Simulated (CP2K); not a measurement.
**PM6 run of AlBSiH3F (SMILES F[B]1[AlH][SiH2]1)**

Aim: the energy change on altering one bond length of AlBSiH3F at PM6, from 2 runs. 

Program for the calculation: CP2K 2026.2.

5 further runs of the same task are left out: 1 that didn't finish, 4 set aside as unsound or not needed.

## (1) The structure to begin with

AlBSiH3F has 7 atoms, charge 0, and is taken as a singlet. SMILES: `F[B]1[AlH][SiH2]1`. The shape comes from GFN2-xTB, which is rough for such elements, and wasn't checked as a minimum.

Bond lengths: F1–B2 1.348 Å, B2–Al3 2.046 Å, B2–Si4 1.962 Å, Al3–H5 1.641 Å, Si4–H6 1.493 Å, Si4–H7 1.519 Å. Angles: F1–B2–Al3 119.7°, F1–B2–Si4 121.9°, Al3–B2–Si4 78.8°, B2–Al3–H5 157.6°, B2–Si4–H6 141.9°, B2–Si4–H7 106.5°, H6–Si4–H7 101.0°.

## (2) A single-point energy at PM6

run.inp

```
&FORCE_EVAL
    METHOD QUICKSTEP
    &DFT
        &QS
            METHOD PM6
            EPS_DEFAULT 1.0E-10
            &SE
                &COULOMB
                    CUTOFF [angstrom] 50
                    RC_RANGE [angstrom] 0
                &END COULOMB
                &EXCHANGE
                    CUTOFF [angstrom] 50
                    RC_RANGE [angstrom] 0
                &END EXCHANGE
            &END SE
        &END QS
        &POISSON
            PERIODIC NONE
            POISSON_SOLVER ANALYTIC
        &END POISSON
        &SCF
            SCF_GUESS ATOMIC
            EPS_SCF 1.0E-06
            MAX_SCF 80
            &DIAGONALIZATION
                ALGORITHM STANDARD
            &END DIAGONALIZATION
            &MIXING
                METHOD DIRECT_P_MIXING
                ALPHA 0.4
            &END MIXING
        &END SCF
        &PRINT
            &MOMENTS
                PERIODIC F
                REFERENCE COM
                MAX_MOMENT 1
            &END MOMENTS
            &MO ON
                ENERGIES T
                OCCUPATION_NUMBERS T
                NDIGITS 6
                &EACH
                    QS_SCF 0
                &END EACH
                ADD_LAST NUMERIC
            &END MO
            &HIRSHFELD OFF
            &END HIRSHFELD
        &END PRINT
    &END DFT
    &SUBSYS
        &CELL
            ABC 21.2 19.4 18.7
            PERIODIC NONE
        &END CELL
        &COORD
            F      9.478495     8.006985    10.696320
            B      9.865735     8.728135     9.625700
            Al    11.619535     9.779685     9.693170
            Si     9.224925    10.557435     9.319460
            H     13.211785    10.058875     9.976660
            H      7.988215    11.393015     9.366730
            H      9.832285    11.012375     8.003680
        &END COORD
    &END SUBSYS
&END FORCE_EVAL

&GLOBAL
    PROJECT_NAME run
    RUN_TYPE ENERGY
    PRINT_LEVEL MEDIUM
&END GLOBAL
```

Started as:

```sh
$ OMP_NUM_THREADS=1 cp2k.psmp -i run.inp -o run.out
```

Standard output (excerpt; [...] marks lines left out):

```text
CP2K| version string:                                       CP2K version 2026.2
[...]
 GLOBAL| Method name                                                        CP2K
[...]
 GLOBAL| Run type                                                         ENERGY
[...]
                             - Atoms:                                          7
[...]
                             - Spherical basis functions:                     29
[...]
 Number of electrons:                                                         20
[...]
     1 P_Mix/Diag. 0.40E+00    0.0     0.79953865       -21.5377267926 -2.15E+01
[...]
    21 DIIS/Diag.  0.24E-06    0.0     0.00000022       -25.3385355798 -3.44E-12
  *** SCF run converged in    21 steps ***
  Core-core repulsion energy [eV]:                            755.95247556827030
  Core Hamiltonian energy [eV]:                             -1112.22700178799005
  Two-electron integral energy [eV]:                         -666.44418361310397
  Electronic energy [eV]:                                   -1445.44909359454186
  Total energy [eV]:                                         -689.49661802627168
  Atomic reference energy [eV]:                               689.55440724244841
  Heat of formation [kcal/mol]:                                 1.33265108939545
[...]
 SE_DIPOLE| Moment [Debye]         -2.97272032      -1.53681450       0.66878920
 SE_DIPOLE| Derivative [a.u.]       0.00000000       0.00000000       0.00000000
 ENERGY| Total FORCE_EVAL ( QS ) energy [hartree]            -25.338535579848681
[...]
```

It took 0.46 s on 1 thread of Arm Neoverse N1, shared host; peak memory 0.14 GiB.

## (3) The distorted shape

run.inp

```
&FORCE_EVAL
  METHOD QS
  &DFT
    &QS
      METHOD PM6
      EPS_DEFAULT 1.0E-10
      &SE
        &COULOMB
          CUTOFF [angstrom] 50
          RC_RANGE [angstrom] 0
        &END COULOMB
        &EXCHANGE
          CUTOFF [angstrom] 50
          RC_RANGE [angstrom] 0
        &END EXCHANGE
      &END SE
    &END QS
    &POISSON
      PERIODIC NONE
      POISSON_SOLVER ANALYTIC
    &END POISSON
    &SCF
      SCF_GUESS ATOMIC
      EPS_SCF 1.0E-06
      MAX_SCF 80
      &DIAGONALIZATION
        ALGORITHM STANDARD
      &END DIAGONALIZATION
      &MIXING
        METHOD DIRECT_P_MIXING
        ALPHA 0.4
      &END MIXING
    &END SCF
    &PRINT
      &MOMENTS
        PERIODIC F
        REFERENCE COM
        MAX_MOMENT 1
      &END MOMENTS
      &MO ON
        ENERGIES T
        OCCUPATION_NUMBERS T
        NDIGITS 6
        &EACH
          QS_SCF 0
        &END EACH
        ADD_LAST NUMERIC
      &END MO
      &HIRSHFELD OFF
      &END HIRSHFELD
    &END PRINT
  &END DFT
  &SUBSYS
    &CELL
      ABC 21.5 19.4 18.7
      PERIODIC NONE
    &END CELL
    &COORD
      F      9.469248     8.006985    10.696320
      B      9.856488     8.728135     9.625700
      Al    11.610288     9.779685     9.693170
      Si     9.215678    10.557435     9.319460
      H     13.521032    10.114721    10.033366
      H      7.978968    11.393015     9.366730
      H      9.823038    11.012375     8.003680
    &END COORD
  &END SUBSYS
&END FORCE_EVAL

&GLOBAL
  PROJECT_NAME run
  RUN_TYPE ENERGY
  PRINT_LEVEL MEDIUM
&END GLOBAL
```

Started as:

```sh
$ OMP_NUM_THREADS=1 cp2k.psmp -i run.inp > run.out 2>&1
```

Standard output (excerpt; [...] marks lines left out):

```text
CP2K| version string:                                       CP2K version 2026.2
[...]
 GLOBAL| Method name                                                        CP2K
[...]
 GLOBAL| Run type                                                         ENERGY
[...]
                             - Atoms:                                          7
[...]
                             - Spherical basis functions:                     29
[...]
 Number of electrons:                                                         20
[...]
     1 P_Mix/Diag. 0.40E+00    0.0     0.80044079       -21.6296313508 -2.16E+01
[...]
    21 DIIS/Diag.  0.25E-06    0.0     0.00000072       -25.2971576790 -1.93E-12
  *** SCF run converged in    21 steps ***
  Core-core repulsion energy [eV]:                            748.29923411930179
  Core Hamiltonian energy [eV]:                             -1109.18938972962269
  Two-electron integral energy [eV]:                         -654.96102494785214
  Electronic energy [eV]:                                   -1436.66990220354865
  Total energy [eV]:                                         -688.37066808424686
  Atomic reference energy [eV]:                               689.55440724244841
  Heat of formation [kcal/mol]:                                27.29767564098672
[...]
 SE_DIPOLE| Moment [Debye]         -2.62033377      -1.49754455       0.70326912
 SE_DIPOLE| Derivative [a.u.]       0.00000000       0.00000000       0.00000000
 ENERGY| Total FORCE_EVAL ( QS ) energy [hartree]            -25.297157679042158
[...]
```

It took 0.49 s on 1 thread of Arm Neoverse N1, shared host; peak memory 0.14 GiB.

## (4) Outcome

Level: PM6.

```
                                                          quantity          value
                                         first shape: total energy   -25.33854 Eh
                                        first shape: dipole moment         3.41 D
                                          first shape: HOMO energy       -8.08 eV
                                    first shape: heat of formation   1.3 kcal/mol
                                     distorted shape: total energy   -25.29716 Eh
                                    distorted shape: dipole moment         3.10 D
                                      distorted shape: HOMO energy       -8.09 eV
                                distorted shape: heat of formation  27.3 kcal/mol
energy change with the Al3–H5 bond stretched from 1.641 to 1.969 Å       1.126 eV
```

With the Al3–H5 bond stretched from 1.641 to 1.969 Å the energy rises by 1.13 eV (109 kJ/mol). The first shape isn't relaxed at this level, so the change isn't measured from a minimum.
